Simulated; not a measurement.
# NbPtSe4: a trial structure relaxed, part 3 of 3

Aim: relax NbPtSe4 from this start, MgInCu4 type (F-43m, No. 216), and see where it ends.

DFT PBE, scalar-relativistic, plane waves, PAW.

## Step 4: Full relaxation


input.yaml

```yaml
crystal:
  lattice:
    - [0.0, 3.8811327048, 3.8811327048]
    - [3.8811327048, 0.0, 3.8811327048]
    - [3.8811327048, 3.8811327048, 0.0]
  atoms:
    - { symbol: Nb, position: [0.0, 0.0, 0.0] }
    - { symbol: Pt, position: [0.25, 0.25, 0.25] }
    - { symbol: Se, position: [0.124657328, 0.625114224, 0.625114224] }
    - { symbol: Se, position: [0.625114224, 0.625114224, 0.625114224] }
    - { symbol: Se, position: [0.625114224, 0.124657328, 0.625114224] }
    - { symbol: Se, position: [0.625114224, 0.625114224, 0.124657328] }
basis:
  ecutwfc: 420
kpoints:
  mp_grid: { grid: [8, 8, 8] }
hamiltonian:
  xc: pbe
scf:
  occupations: { method: gaussian, width: 0.1 }
output:
  forces: true
  stress: true
  eigenvalues: true
relax:
  adjacent_minimum: "off"
  f_tol: 0.01
  max_steps: 80
  cell: { stress_tol: 0.05 }
```

Launch:

```
> dft run input.yaml --threads 1 --pin off --max-ram 2560MiB --backend cpu --events-out ev --progress --plain --runs-dir out
```

Log:

```text
Warning: RAYON_NUM_THREADS=1 ignored (pool sized by the plan → 1); use --threads N
Engine: dft, aarch64-unknown-linux-gnu
Pseudopotentials: kind: paw
Pseudopotential: Nb, paw, valence charge 13, recommended cutoff 420 eV (normal), Nb.paw
Pseudopotential: Pt, paw, valence charge 18, recommended cutoff 420 eV (normal), Pt.paw
Pseudopotential: Se, paw, valence charge 16, recommended cutoff 420 eV (normal), Se.paw
Functional definition: PBE
  parameter kappa = 0.804
  parameter beta = 0.06672455060314922
  exchange = pbe_x(kappa = kappa, mu = beta*pi^2/3)
  correlation = pbe_c(beta = beta)
Crystal: 6 atoms, lattice volume = 116.924 Å³
Basis set: ecut = 420 eV, 2277 PW (Γ), exchange–correlation on 80×80×80 points (8 copies of the dense FFT grid, shifted against one another)
Bands: 57, of which v1, the nominal top of the filled ones, is band 48 counted from 1 (47 counted from 0)
Symmetry: 24 space group operations
Space group: F-43m (ITA 216), of the structure as read, at distance tolerance 4.9e-5 Å
k-points: 29 of 512 (time reversal used)
Non-local potential: Nb, projectors of the file, l = 0: 3, l = 1: 2, l = 2: 2, l = 3: 1
Non-local potential: Pt, projectors of the file, l = 0: 3, l = 1: 2, l = 2: 2, l = 3: 1
Non-local potential: Se, projectors of the file, l = 0: 2, l = 1: 2, l = 2: 3, l = 3: 1
PAW form: soft (Blöchl's): semilocal exchange-correlation on the pseudo side does not see the compensation charge
PAW one-centre angular grid: Nb, 590 points (default); XC on 64 Gauss nodes
PAW one-centre angular grid: Pt, 590 points (default); XC on 64 Gauss nodes
PAW one-centre angular grid: Se, 590 points (default); XC on 64 Gauss nodes
Initial density: superposition of atomic densities (neutral atoms: chi_scale 0, normalization atom), corrected by the library's trained network
Initial wavefunctions: pseudopotential atomic-orbital guess
Functional: x = pbe(κ = 0.804, μ = 0.2195149727645171), c = pbe(β = 0.06672455060314922)
SCF iter   1: F=—  HF=-38946.085557 eV  |F-HF|=—  |Δ(HF+E_count)|=         —  Δρ=8.95e-3  dr2=2.64e-1  ethr=1.77e-3  ⟨swp⟩=6.5  Hψ=5543  notcnv=0
preconditioner: auto → Kerker (q_TF=auto, 2.635 Å⁻¹)  [metal: Δε(μ)=0.032 eV  Ē_g=7.198 eV  σ=0.100 eV  W_gap=0.18  n_scr=26 (ndim 8)  ℏωp=21.4 eV  f_vac=0.000  D(μ)=5.93/eV (n_scr^D=58)]
SCF iter   2: F=—  HF=-38946.072931 eV  |F-HF|=—  |Δ(HF+E_count)|=   1.26e-2  Δρ=4.92e-3  dr2=7.92e-2  ethr=2.78e-4  ⟨swp⟩=1.0  Hψ=1914  notcnv=0
SCF iter   3: F=—  HF=-38946.065603 eV  |F-HF|=—  |Δ(HF+E_count)|=   7.33e-3  Δρ=7.58e-4  dr2=8.11e-4  ethr=8.34e-5  ⟨swp⟩=1.1  Hψ=1628  notcnv=0
SCF iter   4: F=—  HF=-38946.065599 eV  |F-HF|=—  |Δ(HF+E_count)|=   4.02e-6  Δρ=2.13e-4  dr2=1.07e-4  ethr=8.54e-7  ⟨swp⟩=2.0  Hψ=2161  notcnv=0
SCF iter   5: F=—  HF=-38946.065596 eV  |F-HF|=—  |Δ(HF+E_count)|=   2.78e-6  Δρ=5.33e-5  dr2=4.13e-6  ethr=1.13e-7  ⟨swp⟩=2.7  Hψ=2863  notcnv=0
SCF iter   6: F=—  HF=-38946.065598 eV  |F-HF|=—  |Δ(HF+E_count)|=   1.70e-6  Δρ=2.89e-5  dr2=2.14e-6  ethr=4.35e-9  ⟨swp⟩=2.0  Hψ=2816  notcnv=0
SCF iter   7: F=-38946.065598 eV  HF=-38946.065598 eV  |F-HF|=2.29e-8  |Δ(HF+E_count)|=   1.22e-7  Δρ=8.07e-6  dr2=8.13e-8  ethr=1.05e-10  ⟨swp⟩=6.9  Hψ=7740  notcnv=0
SCF 1 converged in 7 iterations: F = -38946.065598 eV  dr2 = 8.13e-8
relax step   1: F+E_penalty+E_count = -38946.06559795 eV  Δ(F+E_penalty+E_count) = +0.000e0 eV  max|allowed force component| = 3.509e-2 eV/Å  Δτ_max = 0.0000 Å  P = -0.374 GPa  Ω = 116.924 Å³  (7 SCF iters, dr2 threshold 1.00e-7 eV, accepted)
Crystal: 6 atoms, lattice volume = 116.141 Å³
Basis set: ecut = 420 eV, 2229 PW (Γ), exchange–correlation on 80×80×80 points (8 copies of the dense FFT grid, shifted against one another)
Initial density: handed on by an earlier stage of this run
Initial wavefunctions: those handed on with the density
iter 1 solved again at ethr=6.49e-6 eV; its pass at ethr=3.10e-3 eV (dr2=6.17e-3 eV) is discarded
SCF iter   1: F=—  HF=-38946.066740 eV  |F-HF|=—  |Δ(HF+E_count)|=         —  Δρ=1.30e-3  dr2=6.12e-3  ethr=6.49e-6  ⟨swp⟩=1.0  Hψ=5193  notcnv=0
preconditioner: auto → Kerker (q_TF=auto, 2.638 Å⁻¹)  [metal: Δε(μ)=0.009 eV  Ē_g=7.194 eV  σ=0.100 eV  W_gap=0.05  n_scr=26 (ndim 8)  ℏωp=21.5 eV  f_vac=0.000  D(μ)=6.54/eV (n_scr^D=58)]
SCF iter   2: F=—  HF=-38946.066462 eV  |F-HF|=—  |Δ(HF+E_count)|=   2.78e-4  Δρ=6.63e-4  dr2=1.69e-3  ethr=6.45e-6  ⟨swp⟩=1.0  Hψ=1653  notcnv=0
SCF iter   3: F=—  HF=-38946.066352 eV  |F-HF|=—  |Δ(HF+E_count)|=   1.10e-4  Δρ=7.83e-5  dr2=1.36e-5  ethr=1.78e-6  ⟨swp⟩=1.0  Hψ=1653  notcnv=0
SCF iter   4: F=—  HF=-38946.066360 eV  |F-HF|=—  |Δ(HF+E_count)|=   7.76e-6  Δρ=2.94e-5  dr2=2.95e-6  ethr=1.43e-8  ⟨swp⟩=2.1  Hψ=2854  notcnv=0
iter 5 did not close the SCF: its close was put off for the readings that it lacked (scf_convergence_deferred on its scf_iter line)
SCF iter   5: F=-38946.066358 eV  HF=-38946.066359 eV  |F-HF|=2.36e-8  |Δ(HF+E_count)|=   1.17e-6  Δρ=1.19e-5  dr2=1.42e-7  ethr=3.11e-9  ⟨swp⟩=2.0  Hψ=2750  notcnv=0
SCF iter   6: F=-38946.066359 eV  HF=-38946.066359 eV  |F-HF|=1.39e-8  |Δ(HF+E_count)|=   5.50e-9  Δρ=3.76e-6  dr2=2.34e-8  ethr=1.50e-10  ⟨swp⟩=2.4  Hψ=5735  notcnv=0
SCF 2 converged in 6 iterations: F = -38946.066359 eV  dr2 = 2.34e-8
relax step   2: F+E_penalty+E_count = -38946.06635850 eV  Δ(F+E_penalty+E_count) = -7.606e-4 eV  max|allowed force component| = 1.674e-2 eV/Å  Δτ_max = 0.0043 Å  P = +0.225 GPa  Ω = 116.141 Å³  energy of the carried Pulay correction = +1.038e-4 eV  (6 SCF iters, dr2 threshold 3.50e-7 eV, accepted)
Crystal: 6 atoms, lattice volume = 116.433 Å³
iter 1 solved again at ethr=8.91e-7 eV; its pass at ethr=3.10e-3 eV (dr2=8.46e-4 eV) is discarded
SCF iter   1: F=—  HF=-38946.066656 eV  |F-HF|=—  |Δ(HF+E_count)|=         —  Δρ=4.80e-4  dr2=8.45e-4  ethr=8.91e-7  ⟨swp⟩=1.0  Hψ=5086  notcnv=0
preconditioner: auto → Kerker (q_TF=auto, 2.637 Å⁻¹)  [metal: Δε(μ)=0.003 eV  Ē_g=7.184 eV  σ=0.100 eV  W_gap=0.02  n_scr=26 (ndim 8)  ℏωp=21.5 eV  f_vac=0.000  D(μ)=6.41/eV (n_scr^D=58)]
SCF iter   2: F=—  HF=-38946.066622 eV  |F-HF|=—  |Δ(HF+E_count)|=   3.35e-5  Δρ=2.45e-4  dr2=2.33e-4  ethr=8.90e-7  ⟨swp⟩=1.0  Hψ=1653  notcnv=0
SCF iter   3: F=—  HF=-38946.066605 eV  |F-HF|=—  |Δ(HF+E_count)|=   1.68e-5  Δρ=2.87e-5  dr2=1.85e-6  ethr=2.45e-7  ⟨swp⟩=1.0  Hψ=1653  notcnv=0
SCF iter   4: F=—  HF=-38946.066601 eV  |F-HF|=—  |Δ(HF+E_count)|=   4.22e-6  Δρ=1.08e-5  dr2=4.08e-7  ethr=1.94e-9  ⟨swp⟩=2.0  Hψ=2860  notcnv=0
iter 5 did not close the SCF: its close was put off for the readings that it lacked (scf_convergence_deferred on its scf_iter line)
SCF iter   5: F=-38946.066601 eV  HF=-38946.066601 eV  |F-HF|=4.21e-9  |Δ(HF+E_count)|=   1.64e-7  Δρ=4.43e-6  dr2=2.03e-8  ethr=4.30e-10  ⟨swp⟩=2.0  Hψ=2742  notcnv=0
SCF iter   6: F=-38946.066601 eV  HF=-38946.066601 eV  |F-HF|=2.37e-9  |Δ(HF+E_count)|=  3.49e-10  Δρ=1.46e-6  dr2=3.75e-9  ethr=2.14e-11  ⟨swp⟩=2.1  Hψ=5552  notcnv=0
SCF 3 converged in 6 iterations: F = -38946.066601 eV  dr2 = 3.75e-9
relax step   3: F+E_penalty+E_count = -38946.06660103 eV  Δ(F+E_penalty+E_count) = -2.425e-4 eV  max|allowed force component| = 2.412e-4 eV/Å  Δτ_max = 0.0014 Å  P = -0.002 GPa  Ω = 116.433 Å³  energy of the carried Pulay correction = +6.500e-5 eV  (6 SCF iters, dr2 threshold 1.26e-7 eV, accepted)
Initial wavefunctions: pseudopotential atomic-orbital guess (no wavefunctions were taken with the density)
iter 1 solved again at ethr=8.51e-8 eV; its pass at ethr=3.10e-3 eV (dr2=8.08e-5 eV) is discarded
SCF iter   1: F=—  HF=-38946.066530 eV  |F-HF|=—  |Δ(HF+E_count)|=         —  Δρ=5.51e-6  dr2=9.95e-9  ethr=8.51e-8  ⟨swp⟩=3.0  Hψ=9766  notcnv=0
eigensolver tolerance schedule: the retry pair's looser diagonalisation over-reported the residual by 8119.62 of it (diagonalisation noise at 0.29 of the residual, at the tolerance the schedule requests for it); recorded, not acted on — ethr = c·dr2/N_el stays at c = 1.0e-1
preconditioner: auto → Kerker (q_TF=auto, 2.637 Å⁻¹)  [metal: Δε(μ)=0.008 eV  Ē_g=7.187 eV  σ=0.100 eV  W_gap=0.05  n_scr=26 (ndim 8)  ℏωp=21.5 eV  f_vac=0.000  D(μ)=6.44/eV (n_scr^D=58)]
SCF iter   2: F=—  HF=-38946.066532 eV  |F-HF|=—  |Δ(HF+E_count)|=   2.28e-6  Δρ=2.94e-6  dr2=2.65e-9  ethr=1.05e-11  ⟨swp⟩=3.0  Hψ=3821  notcnv=0
SCF iter   3: F=—  HF=-38946.066532 eV  |F-HF|=—  |Δ(HF+E_count)|=  9.75e-10  Δρ=8.50e-7  dr2=4.86e-10  ethr=2.79e-12  ⟨swp⟩=2.0  Hψ=1682  notcnv=0
iter 4 did not close the SCF: its close was put off for the readings that it lacked (scf_convergence_deferred on its scf_iter line)
SCF iter   4: F=-38946.066532 eV  HF=-38946.066532 eV  |F-HF|=1.46e-11  |Δ(HF+E_count)|=  1.46e-11  Δρ=1.94e-7  dr2=4.91e-11  ethr=1.00e-12  ⟨swp⟩=2.0  Hψ=1682  notcnv=0
iter 5 did not close the SCF: its close was put off for the readings that it lacked (scf_convergence_deferred on its scf_iter line)
SCF iter   5: F=-38946.066532 eV  HF=-38946.066532 eV  |F-HF|=0.00e0  |Δ(HF+E_count)|=    0.00e0  Δρ=4.03e-8  dr2=3.88e-12  ethr=1.00e-12  ⟨swp⟩=1.0  Hψ=1653  notcnv=0
iter 6 did not close the SCF: its close was put off for the readings that it lacked (scf_convergence_deferred on its scf_iter line)
SCF iter   6: F=-38946.066532 eV  HF=-38946.066532 eV  |F-HF|=1.46e-11  |Δ(HF+E_count)|=  1.46e-11  Δρ=9.79e-9  dr2=1.45e-13  ethr=1.00e-12  ⟨swp⟩=1.0  Hψ=1653  notcnv=0
iter 7 did not close the SCF: its close was put off for the readings that it lacked (scf_convergence_deferred on its scf_iter line)
SCF iter   7: F=-38946.066532 eV  HF=-38946.066532 eV  |F-HF|=1.46e-11  |Δ(HF+E_count)|=  7.28e-12  Δρ=3.95e-9  dr2=2.02e-14  ethr=1.00e-12  ⟨swp⟩=1.0  Hψ=1653  notcnv=0
SCF iter   8: F=-38946.066532 eV  HF=-38946.066532 eV  |F-HF|=0.00e0  |Δ(HF+E_count)|=  7.28e-12  Δρ=9.79e-10  dr2=2.12e-15  ethr=1.00e-12  ⟨swp⟩=2.0  Hψ=3862  notcnv=0
SCF 4 converged in 8 iterations: F = -38946.066532 eV  dr2 = 2.12e-15
relax step   4: F+E_penalty+E_count = -38946.06653217 eV  Δ(F+E_penalty+E_count) = +6.886e-5 eV  max|allowed force component| = 2.412e-4 eV/Å  Δτ_max = 0.0000 Å  P = -0.002 GPa  Ω = 116.433 Å³  stress off target by 1.78e-3 GPa  SCF on the basis re-selected at this cell (its energy is not comparable with the rows above)  (8 SCF iters)
basis re-selected at this cell: Δ(F+E_penalty+E_count) = +6.886e-5 eV, ΔP = +0.001 GPa vs the last step (what re-selecting the basis moved, of the pressure what is left beyond the Pulay correction that the steps carried, after the strain that the cell walked since its last selection, with what the two solves' SCF thresholds leave and, on support functions, any second-order correction that the steps lacked; it is no measure of the basis error at this ecutwfc). This SCF's stress stands 1.78e-3 GPa from its target on what of the cell is left free (relax.cell.stress_tol is 5.00e-2 GPa) and its largest allowed force component is 2.41e-4 eV/Å (relax.f_tol is 1.00e-2 eV/Å): within both
SCF converged after 8 iterations
Free energy (F): -38946.066532 eV
Harris-Foulkes:  -38946.066532 eV  (|F-HF|=0.00e0)
Internal energy: -38946.034354 eV  (E = F + TS)
E sigma→0 (E₀):  -38946.050443 eV
Entropy (-TS):   -0.032178 eV (-5.363 meV/atom)
Fermi energy:    14.282710 eV
--- Per-component energies (eV) ---
  E_band       = -1629.764948
  E_kinetic    = 1496.785191
  E_local      = -10997.802748  (includes V_loc(G=0)·N_el)
  E_nonlocal   = -2050.451148
  E_hartree    = 5177.548013
  E_xc         = -849.649380
  E_vxc        = -902.529449  (∫ρ·V_xc dr)
  E_paw        = -20178.130686  (= ΣΔE_a)
  E_vpaw       = 469.139293  (= ΣTr[D̂ρ^β])
  E_aug_tail   = -0.002114  (compensation charges beyond the density's cutoff)
  E_ewald      = -11544.331482
  E_smearing   = -0.032178  (= −TS)
  E_closure    = -0.000000  (closes the sum)
  Σ components = -38946.066532   (vs F -38946.066532, Δ=0.00e0)
--- Forces (eV/Å), atoms counted from 1 ---
  atom   1  Nb     0.00000000    -0.00000000    -0.00000000
  atom   2  Pt    -0.00000000    -0.00000000    -0.00000000
  atom   3  Se    -0.00024122     0.00024122     0.00024122
  atom   4  Se    -0.00024122    -0.00024122    -0.00024122
  atom   5  Se     0.00024122    -0.00024122     0.00024122
  atom   6  Se     0.00024122     0.00024122    -0.00024122
  max |Σ_I F_I| component: 9.02e-17 eV/Å
--- Stress (GPa, compression-positive) ---
       -0.001779       0.000000       0.000000
        0.000000      -0.001779      -0.000000
        0.000000      -0.000000      -0.001779
  P = ⅓ Tr σ = -0.0018 GPa (-0.018 kbar)
--- Band table (eV; the first three rows and the last of 29) ---
  k-point 0: bands = ["-82.9816", "-41.9887", "-37.2354", "-37.2354", "-37.2354", "-34.8620", "-34.8440", "-34.8440", "-34.8440", "-34.8377", "-34.8377", "-34.8203", "-34.8203", "-34.8203", "-34.8035", "-34.8035", "-34.8035", "-34.7791", "-34.7791", "-34.7791", "-34.7746", "-34.7746", "-34.7689", "-34.7689", "-34.7689", "-17.9783", "-17.9783", "-17.9783", "-2.9418", "1.5636", "1.5636", "1.5636", "5.0695", "7.6097", "7.6097", "7.6097", "8.6788", "8.6788", "11.5651", "12.3507", "12.3507", "12.3507", "13.2882", "13.2882", "14.7701", "14.7701", "14.7701", "15.4301", "15.4301", "15.6040", "15.6040", "15.6040", "16.5902", "16.5902", "16.5902", "17.1771", "17.1771"]
  k-point 1: bands = ["-82.9816", "-41.9887", "-37.2354", "-37.2354", "-37.2354", "-34.8612", "-34.8437", "-34.8434", "-34.8434", "-34.8370", "-34.8370", "-34.8215", "-34.8204", "-34.8204", "-34.8046", "-34.8046", "-34.8035", "-34.7791", "-34.7788", "-34.7788", "-34.7746", "-34.7746", "-34.7693", "-34.7693", "-34.7689", "-17.9786", "-17.9783", "-17.9783", "-2.8628", "1.2184", "1.5385", "1.5385", "5.4372", "7.6209", "7.7208", "7.7208", "8.7795", "8.7795", "11.8668", "12.2743", "12.2743", "12.3749", "13.2220", "13.2220", "14.3260", "14.4914", "14.4914", "15.1964", "15.1964", "15.4836", "15.4836", "15.6187", "16.2264", "16.6812", "16.9698", "16.9698", "17.2801"]
  k-point 2: bands = ["-82.9816", "-41.9887", "-37.2354", "-37.2354", "-37.2354", "-34.8589", "-34.8427", "-34.8422", "-34.8422", "-34.8345", "-34.8345", "-34.8248", "-34.8206", "-34.8206", "-34.8074", "-34.8074", "-34.8035", "-34.7791", "-34.7782", "-34.7782", "-34.7748", "-34.7748", "-34.7704", "-34.7704", "-34.7689", "-17.9793", "-17.9784", "-17.9784", "-2.6397", "0.5118", "1.4802", "1.4802", "6.0221", "7.9685", "7.9738", "7.9738", "9.1168", "9.1168", "12.0067", "12.0067", "12.0588", "12.6649", "13.0845", "13.0845", "13.7943", "13.7943", "13.9151", "14.7829", "14.9393", "14.9393", "15.2446", "15.2446", "15.6548", "16.5511", "16.9841", "16.9841", "18.3265"]
  k-point 28: bands = ["-82.9816", "-41.9886", "-37.2355", "-37.2355", "-37.2354", "-34.8477", "-34.8475", "-34.8369", "-34.8369", "-34.8304", "-34.8302", "-34.8260", "-34.8258", "-34.8169", "-34.8168", "-34.8108", "-34.8108", "-34.7778", "-34.7778", "-34.7755", "-34.7755", "-34.7739", "-34.7738", "-34.7714", "-34.7714", "-17.9797", "-17.9794", "-17.9789", "-1.3700", "-1.3628", "1.2242", "1.2338", "8.1895", "8.2007", "8.2472", "8.4660", "10.4655", "10.5192", "10.8536", "10.9210", "11.8955", "12.2059", "12.6203", "12.7173", "13.0465", "13.3803", "13.6206", "13.9826", "14.0342", "14.3307", "14.9445", "15.2657", "15.7556", "16.1834", "16.7533", "17.9848", "19.2990"]
--- Relaxed structure (3 steps of the walk, 3 accepted, 1 SCFs on fresh bases) ---
  F+E_penalty+E_count = -38946.06653217 eV   max|allowed force component| = 2.412e-4 eV/Å   (the final SCF, on the basis selected at the relaxed cell)
  cell:  # Å, volume = 116.4330 Å³
    - [-3.668667863684825e-33, 3.8756871709483582, 3.8756871709483582]
    - [3.8756871709483582, -4.280112507632295e-33, 3.8756871709483582]
    - [3.8756871709483582, 3.8756871709483582, -6.929705964738002e-33]
  atoms:
    - { symbol: Nb, position: [3.957486627004967e-20, 1.1639666550015583e-20, -2.560726641003166e-20] }
    - { symbol: Pt, position: [0.25, 0.25, 0.25] }
    - { symbol: Se, position: [0.12530690612999462, 0.6248976979566686, 0.6248976979566686] }
    - { symbol: Se, position: [0.6248976979566686, 0.6248976979566686, 0.6248976979566686] }
    - { symbol: Se, position: [0.6248976979566686, 0.12530690612999462, 0.6248976979566686] }
    - { symbol: Se, position: [0.6248976979566686, 0.6248976979566686, 0.12530690612999462] }
```

It took 78 s on 1 thread of Arm Neoverse V1, shared host; peak memory 0.46 GiB.

Relaxation path:

| step | energy from step 1 (eV/cell) | largest force component (eV/Å) | pressure (GPa) | volume (Å³) |
| --- | --- | --- | --- | --- |
| 1 | 0.0000 | 0.0351 | -0.37 | 116.92 |
| 2 | -0.0008 | 0.0167 | 0.22 | 116.14 |
| 3 | -0.0010 | 0.0002 | 0.00 | 116.43 |
| 4 | -0.0009 | 0.0002 | 0.00 | 116.43 |

Step 1 is the start. Step 4 repeats the geometry before it on a plane-wave basis chosen anew for that cell, so its energy need not be comparable with the rows above.

Lengths and angles in the start's conventional setting:

|  | before | after | change |
| --- | --- | --- | --- |
| a (Å) | 7.762 | 7.751 | -0.1 % |
| b (Å) | 7.762 | 7.751 | -0.1 % |
| c (Å) | 7.762 | 7.751 | -0.1 % |
| volume (Å³/atom) | 19.49 | 19.41 | -0.4 % |
| shortest distance (Å) | 2.742 | 2.738 | -0.1 % |
| space group (0.01 Å) | F-43m | F-43m | same |

Forces and stress were held to the start's 24 operations: a distortion of lower symmetry was not tested.

## Step 5: Results

What follows sums up all 3 parts. Changes of volume or cell count from the first structure of part 1.

Formation energies count from the elements, computed with the same settings in runs not shown here.

| quantity | value |
| --- | --- |
| cell (conventional) | a = 7.751 Å, b = 7.751 Å, c = 7.751 Å, α = 90.00°, β = 90.00°, γ = 90.00° |
| space group | F-43m (No. 216) |
| volume | 19.41 Å³/atom |
| gap on the mesh | none (metal) |
| formation energy from the elements | +0.928 eV/atom |

**Reading.** The space group stayed F-43m, and from the first guess the volume went from 21.34 to 19.41 Å³/atom. The formation energy of +0.93 eV/atom is positive, so the elements lie lower than this structure; another structure of the compound can lie lower. The runs treat Pt without spin-orbit coupling. Spin polarisation is off in the runs that give these values; a magnetic solution could lie lower.
